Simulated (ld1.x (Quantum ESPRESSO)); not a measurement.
**Pseudopotential generation for promethium: ultrasoft, PBE**

Aim: build the potential from the settings below, then test how well it stands in for the atom: other configurations, scattering, ghost states and the plane-wave cutoff that it needs.

Method: ld1.x (Quantum ESPRESSO) 7.5, PBE, scalar-relativistic.

**1. The atom and the settings**

The settings as typed:

| Property | Result |
| --- | --- |
| element | promethium (Pm, Z = 61) |
| type | ultrasoft |
| frozen core | [Kr] 4d10 |
| valence charge | 15 |
| reference configuration | 4f5 5s2 5p6 5d0 6s1.75 6p0 (charge +0.25) |
| partial waves | 5s (bound): rcut 2.15, rcutus 2.35 bohr; 6s (bound): rcut 2.15, rcutus 2.35 bohr; 5p (bound): rcut 2.40, rcutus 2.80 bohr; 6p (bound, empty): rcut 2.40, rcutus 2.80 bohr; 5d (bound, empty): rcut 3.20, rcutus 3.70 bohr; 5d channel at 0.4 Ry: rcut 3.20, rcutus 3.70 bohr; 4f (bound): rcut 1.45, rcutus 1.70 bohr; 4f channel at 4.35 Ry: rcut 1.45, rcutus 1.70 bohr |
| local potential | all-electron potential smoothed inside 3.10 bohr (lloc = -1) |
| core correction | not asked for |
| augmentation charge | PSQ, radius 1.40 bohr |

The nodes and maxima of the atom's own shells, from an earlier all-electron run, set the scale for the radii.

All-electron outer shells of the reference configuration (PBE, scalar-relativistic, ld1.x):

```csv
shell,level (eV),outermost node (bohr),outermost maximum (bohr)
4p,-238.08,0.31,0.58
4d,-124.14,0.29,0.60
5s,-43.28,0.70,1.29
5p,-24.08,0.75,1.46
6s,-4.67,1.73,3.68
4f,-3.54,–,0.64
5d,-3.07,0.86,2.17
6p,-2.17,2.09,4.84
```

**2. The generation run**

Pm.in

```
 &input
   title='Pm', zed=61., rel=1, dft='PBE', iswitch=3,
   config='[Xe] 4f5 5d0 6s1.75 6p0',
   nld=4, rlderiv=4.00, eminld=-5.0, emaxld=5.0, deld=0.02
 /
 &inputp
   pseudotype=3, tm=.true., lloc=-1, rcloc=3.10,
   nlcc=.false.,
   which_augfun='PSQ', rmatch_augfun=1.40,
   file_pseudopw='Pm.UPF', file_wfcaegen='ae.wfc', file_wfcncgen='nc.wfc', file_beta='beta', file_chi='chi', file_wfcusgen='us.wfc'
 /
8
5S  1  0   2.00   0.00  2.15  2.35  0.0
6S  2  0   1.75   0.00  2.15  2.35  0.0
5P  2  1   6.00   0.00  2.40  2.80  0.0
6P  3  1   0.00   0.00  2.40  2.80  0.0
5D  3  2   0.00   0.00  3.20  3.70  0.0
5D  3  2   0.00   0.40  3.20  3.70  0.0
4F  4  3   5.00   0.00  1.45  1.70  0.0
4F  4  3   0.00   4.35  1.45  1.70  0.0
 &test
   configts(1)='4f5 5s2 5p6 5d0 6s1.75 6p0'
 /
```

Command:

```bash
$ ld1.x < Pm.in > Pm.out
```

What the program wrote to Pm.out (without the banner and most projector matrices):

```text
     Program LD1 v.7.5
     --------------------------- All-electron run ----------------------------

     Pm
     scalar relativistic calculation

     atomic number is 61.00
     dft =PBE   lsd =0 sic =0 latt =0  beta=0.20 tr2=1.0E-14
     Exchange-correlation= PBE
                           (   1   4   3   4   0   0   0)
     mesh =1259 r(mesh) = 100.89962 a.u. xmin = -7.00 dx = 0.01250
     1 Ry =  13.60569312 eV, c = 137.03599908

     n l     nl                  e(Ry)          e(Ha)          e(eV)
     1 0     1S 1( 2.00)     -3309.3430     -1654.6715    -45025.9058
     2 0     2S 1( 2.00)      -538.1399      -269.0699     -7321.7657
     2 1     2P 1( 6.00)      -480.5574      -240.2787     -6538.3172
     3 0     3S 1( 2.00)      -117.4295       -58.7147     -1597.7094
     3 1     3P 1( 6.00)       -99.3516       -49.6758     -1351.7474
     4 0     4S 1( 2.00)       -23.4296       -11.7148      -318.7766
     4 1     4P 1( 6.00)       -17.4986        -8.7493      -238.0808
     3 2     3D 1(10.00)       -74.5861       -37.2931     -1014.7956
     5 0     5S 1( 2.00)        -3.1808        -1.5904       -43.2765
     5 1     5P 1( 6.00)        -1.7695        -0.8847       -24.0751
     4 2     4D 1(10.00)        -9.1244        -4.5622      -124.1434
     4 3     4F 1( 5.00)        -0.2603        -0.1301        -3.5414
     5 2     5D 1( 0.00)        -0.2258        -0.1129        -3.0718
     6 0     6S 1( 1.75)        -0.3436        -0.1718        -4.6750
     6 1     6P 1( 0.00)        -0.1594        -0.0797        -2.1689

     final scf error:  5.2E-15 reached in  29 iterations

     Etot =  -20041.063904 Ry,  -10020.531952 Ha, -272672.565331 eV

     Ekin =   21377.251755 Ry,   10688.625877 Ha,  290852.327189 eV
     Encl =  -48725.249121 Ry,  -24362.624560 Ha, -662940.786875 eV
     Eh   =    7764.124016 Ry,    3882.062008 Ha,  105636.288736 eV
     Exc  =    -457.190554 Ry,    -228.595277 Ha,   -6220.394381 eV

     normalization and overlap integrals

     s(1S/1S) =  1.000000  <r> =   0.0232  <r2> =    0.0007  r(max) =   0.0148
     s(2S/2S) =  1.000000  <r> =   0.0990  <r2> =    0.0116  r(max) =   0.0843
     s(2P/2P) =  1.000000  <r> =   0.0871  <r2> =    0.0093  r(max) =   0.0673
     s(3S/3S) =  1.000000  <r> =   0.2605  <r2> =    0.0775  r(max) =   0.2379
     s(3P/3P) =  1.000000  <r> =   0.2588  <r2> =    0.0776  r(max) =   0.2350
     s(4S/4S) =  1.000000  <r> =   0.5929  <r2> =    0.3966  r(max) =   0.5497
     s(4P/4P) =  1.000000  <r> =   0.6278  <r2> =    0.4482  r(max) =   0.5779
     s(3D/3D) =  1.000000  <r> =   0.2362  <r2> =    0.0657  r(max) =   0.1924
     s(5S/5S) =  1.000000  <r> =   1.4405  <r2> =    2.3350  r(max) =   1.2861
     s(5P/5P) =  1.000000  <r> =   1.6931  <r2> =    3.2609  r(max) =   1.4574
     s(4D/4D) =  1.000000  <r> =   0.6883  <r2> =    0.5498  r(max) =   0.6000
     s(4F/4F) =  1.000000  <r> =   1.0645  <r2> =    1.6045  r(max) =   0.6387
     s(5D/5D) =  1.000000  <r> =   3.1689  <r2> =   12.3844  r(max) =   2.1741
     s(6S/6S) =  1.000000  <r> =   4.2589  <r2> =   20.5236  r(max) =   3.6753
     s(6P/6P) =  1.000000  <r> =   5.7287  <r2> =   37.3563  r(max) =   4.8386

     ------------------------ End of All-electron run ------------------------

     --------------------- Generating US pseudopotential ---------------------

      Generating local potential from pseudized AE potential:
      Matching radius rcloc =   3.1000

      Local pseudo, rcloc= 3.124 Estimated cut-off energy=     2.48 Ry
      Wfc-us  5S rcutus= 2.373  Estimated cut-off energy=     9.87 Ry
      Wfc-us  6S rcutus= 2.373  Estimated cut-off energy=    19.93 Ry
      Wfc-us  5P rcutus= 2.827  Estimated cut-off energy=    10.79 Ry
      Wfc-us  6P rcutus= 2.827  Estimated cut-off energy=    20.11 Ry
      Wfc-us  5D rcutus= 3.721  Estimated cut-off energy=     8.31 Ry
      Wfc-us  5D rcutus= 3.721  Estimated cut-off energy=    14.71 Ry
      Wfc-us  4F rcutus= 1.715  Estimated cut-off energy=    54.07 Ry
      Wfc-us  4F rcutus= 1.715  Estimated cut-off energy=    50.61 Ry

     Q pseudized with Bessel functions
     Expected ecutrho=     293.1193 due to l1=  3   l2=  3

     ------------------- End of pseudopotential generation -------------------

     [... the all-electron block is printed once more ...]


     Computing logarithmic derivative in   3.98643
     Computing logarithmic derivative in   3.98643
     Computing the partial wave expansion
     R is outside the sphere for l=    0 j= 0.00
     R is outside the sphere for l=    0 j= 0.00
     R is outside the sphere for l=    1 j= 0.00
     R is outside the sphere for l=    1 j= 0.00
     R is outside the sphere for l=    2 j= 0.00
     R is outside the sphere for l=    2 j= 0.00
     R is outside the sphere for l=    3 j= 0.00
     R is outside the sphere for l=    3 j= 0.00

     ---------------------- Testing the pseudopotential ----------------------

     Pm
     scalar relativistic calculation

     atomic number is 61.00   valence charge is 15.00
     dft =PBE   lsd =0 sic =0 latt =0  beta=0.20 tr2=1.0E-14
     mesh =1259 r(mesh) = 100.89962 xmin = -7.00 dx = 0.01250

     n l     nl             e AE (Ry)        e PS (Ry)    De AE-PS (Ry)
     4 3     4F   1( 5.00)       -0.26029       -0.26026       -0.00003
     1 0     5S   1( 2.00)       -3.18076       -3.18074       -0.00003
     2 1     5P   1( 6.00)       -1.76949       -1.76946       -0.00002
     3 2     5D   1( 0.00)       -0.22577       -0.22576       -0.00001
     2 0     6S   1( 1.75)       -0.34361       -0.34360       -0.00001
     3 1     6P   1( 0.00)       -0.15941       -0.15941       -0.00000

     eps = 3.7E-15  iter =  6

     Etot =  -20041.063904 Ry,  -10020.531952 Ha, -272672.565331 eV
     Etotps =  -134.228704 Ry,     -67.114352 Ha,   -1826.274553 eV

     Ekin =      31.438238 Ry,      15.719119 Ha,     427.739024 eV
     Encl =    -264.286573 Ry,    -132.143287 Ha,   -3595.802012 eV
     Ehrt =     120.052301 Ry,      60.026150 Ha,    1633.394765 eV
     Ecxc =     -15.558372 Ry,      -7.779186 Ha,    -211.682434 eV
     Epseu=      -5.874298 Ry,      -2.937149 Ha,     -79.923896 eV

     ---------------------- End of pseudopotential test ----------------------
```

Run time: 3.7 s. Hardware: 1 thread of Neoverse-V1, shared host. (Generation and the later configuration tests together.)

All-electron and pseudo partial waves u(r) = r·R(r), from the program's wave files:

| r (bohr) | 5d AE | 5d PS | 6s AE | 6s PS |
| --- | --- | --- | --- | --- |
| 0.185 | 0.1366 | 0.0008 | -0.1064 | -0.2060 |
| 0.370 | -0.1474 | 0.0062 | 0.1067 | -0.3801 |
| 0.555 | -0.2357 | 0.0202 | 0.1217 | -0.4972 |
| 0.740 | -0.1150 | 0.0455 | -0.0570 | -0.5441 |
| 0.925 | 0.0668 | 0.0832 | -0.2041 | -0.5213 |
| 1.110 | 0.2354 | 0.1326 | -0.2556 | -0.4412 |
| 1.295 | 0.3680 | 0.1915 | -0.2259 | -0.3233 |
| 1.480 | 0.4628 | 0.2560 | -0.1454 | -0.1888 |
| 1.665 | 0.5249 | 0.3217 | -0.0408 | -0.0550 |
| 1.850 | 0.5612 | 0.3836 | 0.0693 | 0.0673 |
| 2.035 | 0.5783 | 0.4376 | 0.1735 | 0.1742 |
| 2.220 | 0.5817 | 0.4802 | 0.2661 | 0.2663 |
| 2.405 | 0.5755 | 0.5095 | 0.3445 | 0.3445 |
| 2.590 | 0.5630 | 0.5250 | 0.4084 | 0.4084 |
| 2.775 | 0.5463 | 0.5276 | 0.4584 | 0.4584 |
| 2.960 | 0.5270 | 0.5199 | 0.4960 | 0.4960 |
| 3.145 | 0.5064 | 0.5046 | 0.5227 | 0.5227 |
| 3.330 | 0.4850 | 0.4850 | 0.5400 | 0.5400 |
| 3.515 | 0.4634 | 0.4635 | 0.5491 | 0.5491 |
| 3.700 | 0.4418 | 0.4418 | 0.5513 | 0.5513 |
| 3.885 | 0.4202 | 0.4202 | 0.5476 | 0.5476 |
| 4.070 | 0.3989 | 0.3989 | 0.5389 | 0.5389 |
| 4.255 | 0.3778 | 0.3778 | 0.5260 | 0.5260 |
| 4.440 | 0.3571 | 0.3571 | 0.5098 | 0.5098 |
| 4.625 | 0.3368 | 0.3368 | 0.4908 | 0.4908 |
| 4.810 | 0.3170 | 0.3170 | 0.4700 | 0.4700 |

**3. Transferability test**

Pm.test.in

```
 &input
   title='Pm', zed=61., rel=1, dft='PBE', iswitch=2,
   config='[Xe] 4f5 5d0 6s1.75 6p0'
 /
 &test
   file_pseudo='Pm.UPF', nconf=8,
   configts(1)='4f5 5s2 5p6 5d0 6s1.75 6p0',
   configts(2)='4f5 5s2 5p6 5d0 6s2 6p0',
   configts(3)='4f5 5s2 5p6 5d0 6s1 6p0',
   configts(4)='4f5 5s2 5p6 5d0 6s0 6p0',
   configts(5)='4f5 5s2 5p6 5d0 6s1.5 6p0',
   configts(6)='4f3 5s2 5p6 5d0 6s0 6p0',
   configts(7)='4f4 5s2 5p6 5d0 6s0 6p0',
   configts(8)='4f5 5s2 5p6 5d1 6s0 6p0'
 /
```

Command:

```bash
$ ld1.x < Pm.test.in > Pm.test.out
```

Pm.test.out, the pseudopotential blocks, each with the warnings that came before it:

```text
     ---------------------- Testing the pseudopotential ----------------------

     Pm
     scalar relativistic calculation

     atomic number is 61.00   valence charge is 15.00
     dft =PBE   lsd =0 sic =0 latt =0  beta=0.20 tr2=1.0E-14
     mesh =1259 r(mesh) = 100.89962 xmin = -7.00 dx = 0.01250

     n l     nl             e AE (Ry)        e PS (Ry)    De AE-PS (Ry)
     4 3     4F   1( 5.00)       -0.26029       -0.26026       -0.00003
     1 0     5S   1( 2.00)       -3.18076       -3.18074       -0.00003
     2 1     5P   1( 6.00)       -1.76949       -1.76946       -0.00002
     3 2     5D   1( 0.00)       -0.22577       -0.22576       -0.00001
     2 0     6S   1( 1.75)       -0.34361       -0.34360       -0.00001
     3 1     6P   1( 0.00)       -0.15941       -0.15941       -0.00000

     eps = 3.7E-15  iter =  6

     Etot =  -20041.063904 Ry,  -10020.531952 Ha, -272672.565331 eV
     Etotps =  -134.228704 Ry,     -67.114352 Ha,   -1826.274553 eV

     Ekin =      31.438238 Ry,      15.719119 Ha,     427.739023 eV
     Encl =    -264.286573 Ry,    -132.143287 Ha,   -3595.802012 eV
     Ehrt =     120.052301 Ry,      60.026150 Ha,    1633.394765 eV
     Ecxc =     -15.558372 Ry,      -7.779186 Ha,    -211.682434 eV
     Epseu=      -5.874298 Ry,      -2.937149 Ha,     -79.923896 eV

     ---------------------- End of pseudopotential test ----------------------

     ---------------------- Testing the pseudopotential ----------------------

     Pm
     [...]
     n l     nl             e AE (Ry)        e PS (Ry)    De AE-PS (Ry)
     4 3     4F   1( 5.00)       -0.15819       -0.15829        0.00010
     1 0     5S   1( 2.00)       -3.07751       -3.07744       -0.00007
     2 1     5P   1( 6.00)       -1.66629       -1.66623       -0.00006
     3 2     5D   1( 0.00)       -0.13249       -0.13334        0.00084
     2 0     6S   1( 2.00)       -0.26032       -0.26033        0.00001
     3 1     6P   1( 0.00)       -0.08965       -0.08967        0.00001

     eps = 7.6E-15  iter = 12

     Etot =  -20041.139296 Ry,  -10020.569648 Ha, -272673.591103 eV
     Etotps =  -134.304127 Ry,     -67.152064 Ha,   -1827.300739 eV
     dEtot_ae =      -0.075393 Ry
     dEtot_ps =      -0.075423 Ry,   Delta E=       0.000030 Ry

     [...]
     ---------------------- End of pseudopotential test ----------------------

     ---------------------- Testing the pseudopotential ----------------------

     Pm
     [...]
     n l     nl             e AE (Ry)        e PS (Ry)    De AE-PS (Ry)
     4 3     4F   1( 5.00)       -0.59916       -0.59887       -0.00030
     1 0     5S   1( 2.00)       -3.52342       -3.52365        0.00022
     2 1     5P   1( 6.00)       -2.11112       -2.11129        0.00017
     3 2     5D   1( 0.00)       -0.53395       -0.53426        0.00031
     2 0     6S   1( 1.00)       -0.61079       -0.61076       -0.00003
     3 1     6P   1( 0.00)       -0.38764       -0.38762       -0.00002

     eps = 2.6E-15  iter =  9

     Etot =  -20040.707645 Ry,  -10020.353822 Ha, -272667.718180 eV
     Etotps =  -133.872317 Ry,     -66.936158 Ha,   -1821.425661 eV
     dEtot_ae =       0.356259 Ry
     dEtot_ps =       0.356387 Ry,   Delta E=      -0.000128 Ry

     [...]
     ---------------------- End of pseudopotential test ----------------------

     ---------------------- Testing the pseudopotential ----------------------

     Pm
     [...]
     n l     nl             e AE (Ry)        e PS (Ry)    De AE-PS (Ry)
     4 3     4F   1( 5.00)       -1.11651       -1.11655        0.00004
     1 0     5S   1( 2.00)       -4.04600       -4.04680        0.00080
     2 1     5P   1( 6.00)       -2.62929       -2.62989        0.00060
     3 2     5D   1( 0.00)       -0.99993       -1.00944        0.00951  !
     2 0     6S   1( 0.00)       -0.99884       -0.99886        0.00002
     3 1     6P   1( 0.00)       -0.71435       -0.71455        0.00020

     eps = 2.0E-15  iter =  7

     Etot =  -20039.903542 Ry,  -10019.951771 Ha, -272656.777802 eV
     Etotps =  -133.067977 Ry,     -66.533989 Ha,   -1810.482066 eV
     dEtot_ae =       1.160362 Ry
     dEtot_ps =       1.160726 Ry,   Delta E=      -0.000364 Ry

     [...]
     ---------------------- End of pseudopotential test ----------------------

     ---------------------- Testing the pseudopotential ----------------------

     Pm
     [...]
     n l     nl             e AE (Ry)        e PS (Ry)    De AE-PS (Ry)
     4 3     4F   1( 5.00)       -0.36809       -0.36794       -0.00015
     1 0     5S   1( 2.00)       -3.28977       -3.28982        0.00004
     2 1     5P   1( 6.00)       -1.87832       -1.87835        0.00003
     3 2     5D   1( 0.00)       -0.32406       -0.32360       -0.00047
     2 0     6S   1( 1.50)       -0.42999       -0.42997       -0.00002
     3 1     6P   1( 0.00)       -0.23267       -0.23265       -0.00001

     eps = 5.9E-15  iter = 11

     Etot =  -20040.967306 Ry,  -10020.483653 Ha, -272671.251053 eV
     Etotps =  -134.132069 Ry,     -67.066035 Ha,   -1824.959772 eV
     dEtot_ae =       0.096598 Ry
     dEtot_ps =       0.096635 Ry,   Delta E=      -0.000037 Ry

     [...]
     ---------------------- End of pseudopotential test ----------------------

     BEWARE! Errors in PS-KS equations
     Warning: n=1, l=0 expected 0 nodes, found 1
     Warning: n=2, l=0 expected 1 nodes, found 2
     Warning: n=2, l=1 expected 0 nodes, found 1
     ---------------------- Testing the pseudopotential ----------------------

     Pm
     [...]
     n l     nl             e AE (Ry)        e PS (Ry)    De AE-PS (Ry)
     4 3     4F   1( 3.00)       -3.73840       -1.78202       -1.95637  !
     1 0     5S   1( 2.00)       -6.25274       -7.77062        1.51788  !
     2 1     5P   1( 6.00)       -4.68580       -4.68580        0.00000
     3 2     5D   1( 0.00)       -2.68452       -2.68452        0.00000
     2 0     6S   1( 0.00)       -2.25992       -2.25992        0.00000
     3 1     6P   1( 0.00)       -1.81826       -1.81826        0.00000

     eps = 8.0E-15  iter = 13

     Etot =  -20035.177748 Ry,  -10017.588874 Ha, -272592.480102 eV
     Etotps =   -49.002139 Ry,     -24.501069 Ha,    -666.708061 eV
     dEtot_ae =       5.886156 Ry
     dEtot_ps =      85.226565 Ry,   Delta E=     -79.340409 Ry

     [...]
     ---------------------- End of pseudopotential test ----------------------
```

3 tests gave no usable energy difference (4f3 5s2 5p6 5d0 6s0 6p0; 4f4 5s2 5p6 5d0 6s0 6p0; 4f5 5s2 5p6 5d1 6s0 6p0); the test run stopped with "negative rho".

Energies count from the reference configuration 4f5 5s2 5p6 5d0 6s1.75 6p0; the error is all-electron less pseudo. The frozen-core shift comes from a second all-electron run, not shown, with the core orbitals held at their reference shape; it is that run's ΔE less the relaxed one.

```tsv
valence configuration	charge	ΔE all-electron (eV)	error AE − PS (meV)	frozen-core shift (meV)
4f5 5s2 5p6 5d0 6s2 6p0	0	-1.026	+0.4	-0.4
4f5 5s2 5p6 5d0 6s1 6p0	+1	4.847	-1.7	+2.1
4f5 5s2 5p6 5d0 6s0 6p0	+2	15.788	-5.0	+6.1
4f5 5s2 5p6 5d0 6s1.5 6p0	+0.5	1.314	-0.5	+0.6
```

**4. Does it scatter like the atom?**

Taken from the files of the generation run. The phase is arctan(r·u′/u) with u = r·R, unwrapped, with energies in Ry. A pole is an energy at which the radial function vanishes at the test radius. The pseudo phase is shifted by a multiple of π to meet the all-electron one at the reference energy. Levels narrower than the energy grid can be missing from the poles. The last column is the largest difference on the grid between −1 and +1 Ry.

```tsv
channel	radius (bohr)	reference (Ry)	poles AE	poles PS	window around the reference with phases within 0.05 rad (Ry)	largest difference near zero (rad)
s	3.99	-0.34	-3.17, 0.57, 4.52	-3.17, 0.56, 3.61	below 1.7	0.004
p	3.99	-0.16	-1.75, 1.31	-1.75, 1.23, 3.66	below 1.8	0.011
d	3.99	-0.23	0.04, 2.72	0.04, 1.82	below 0.9	0.145
f	3.99	-0.26	-0.24, 1.79, 4.89	-0.24, 1.89, 4.90	below 0.5	0.158
```

Phases (rad) along the scan:

| E (Ry) | f AE | f PS | s AE | s PS |
| --- | --- | --- | --- | --- |
| -5.00 | 1.461 | 1.461 | 1.451 | 1.451 |
| -4.48 | 1.456 | 1.456 | 1.443 | 1.443 |
| -3.96 | 1.449 | 1.449 | 1.433 | 1.433 |
| -3.44 | 1.440 | 1.440 | 1.418 | 1.418 |
| -2.92 | 1.430 | 1.430 | -1.732 | -1.732 |
| -2.40 | 1.417 | 1.417 | -1.757 | -1.757 |
| -1.88 | 1.400 | 1.400 | -1.794 | -1.794 |
| -1.36 | 1.375 | 1.375 | -1.861 | -1.861 |
| -0.84 | 1.335 | 1.335 | -2.054 | -2.054 |
| -0.32 | 1.176 | 1.179 | -3.590 | -3.590 |
| 0.20 | -2.019 | -2.008 | -4.581 | -4.581 |
| 0.72 | -3.086 | -2.928 | -4.747 | -4.750 |
| 1.24 | -4.479 | -4.431 | -4.856 | -4.864 |
| 1.76 | -4.703 | -4.679 | -5.036 | -5.096 |
| 2.28 | -4.834 | -4.808 | -6.100 | -6.931 |
| 2.80 | -5.101 | -5.031 | -7.521 | -7.672 |
| 3.32 | -7.178 | -7.052 | -7.720 | -7.807 |
| 3.84 | -7.689 | -7.686 | -7.796 | -7.889 |
| 4.36 | -7.796 | -7.796 | -7.842 | -8.010 |
| 4.88 | -7.853 | -7.852 | -7.879 | -9.183 |

**5. Plane-wave convergence, by spherical Bessel functions**

This step uses the generator's waves and projectors in a separate script. Basis: spherical Bessel functions vanishing at 20 bohr, q² up to the cutoff; potential fixed at the reference.

All-electron valence levels (Ry): 5s -3.1808, 6s -0.3436, 5p -1.7695, 6p -0.1594, 5d -0.2258, 4f -0.2603. The lowest levels of each channel (Ry) by cutoff; the last column sums, over occupied levels, occupation times the distance from the level at 400 Ry. A positive value at high cutoff is not a bound level.

| cutoff (Ry) | s #1 | s #2 | p #1 | p #2 | d #1 | f #1 | Σ f·Δε (mRy) |
| --- | --- | --- | --- | --- | --- | --- | --- |
| 8 | -3.1767 | -0.3288 | -1.7654 | -0.1412 | -0.2257 | 0.0516 | 1617.8 |
| 12 | -3.1804 | -0.3401 | -1.7692 | -0.1520 | -0.2258 | 0.0516 | 1568.1 |
| 21 | -3.1807 | -0.3435 | -1.7695 | -0.1592 | -0.2258 | 0.0515 | 1559.2 |
| 30 | -3.1808 | -0.3436 | -1.7695 | -0.1594 | -0.2258 | -0.1788 | 407.6 |
| 45 | -3.1808 | -0.3436 | -1.7695 | -0.1594 | -0.2258 | -0.2591 | 6.1 |
| 55 | -3.1808 | -0.3436 | -1.7695 | -0.1594 | -0.2258 | -0.2595 | 4.2 |
| 80 | -3.1808 | -0.3436 | -1.7695 | -0.1594 | -0.2258 | -0.2602 | 0.4 |
| 100 | -3.1808 | -0.3436 | -1.7695 | -0.1594 | -0.2258 | -0.2603 | 0.2 |
| 400 | -3.1808 | -0.3436 | -1.7695 | -0.1594 | -0.2258 | -0.2603 | 0.0 |

The sum stays within 10 mRy from 45 Ry and within 1 mRy from 80 Ry. The sum leaves out empty levels, which can need more. Ghost test: no level below the all-electron spectrum of its channel (s, p, d, f tested).

**6. What came out**

```
                                                quantity                                                     value
               cutoffs for 10 and 1 mRy, occupied levels                                           45 Ry and 80 Ry
                                            bound ghosts                                                none found
                            largest test error (AE − PS)  -5.0 meV, for 4f5 5s2 5p6 5d0 6s0 6p0 (3 tests unsolved)
largest phase difference near zero energy, channels read                                                 0.158 rad
         lowest eigenvalue of the overlap (Bessel basis)                                                 0.107 (p)
               density cutoff estimated by the generator                                                    293 Ry
```

What this shows: The worst unpolarised test, 4f5 5s2 5p6 5d0 6s0 6p0, is off by 5.0 meV on 15.8 eV; by total energies transferability rates as very good where solved. Freezing the core accounts for most of it. The test run broke off, so later configurations gave nothing; the verdict rests on few tests. By its cutoff, 45 Ry for the looser tolerance, it is of middling hardness. The slowest occupied level is 4f: taken alone it needs 50 Ry to come within 1 mRy, against 18 Ry for 6s. The Bessel-basis test finds no level below the valence levels. Of the channels read, f scatters worst near zero energy, by up to 0.16 rad. In the d channel the atom's pole at 2.72 Ry sits lower, at 1.82 Ry, in the pseudo curve. All of this concerns the isolated atom, not yet a solid.
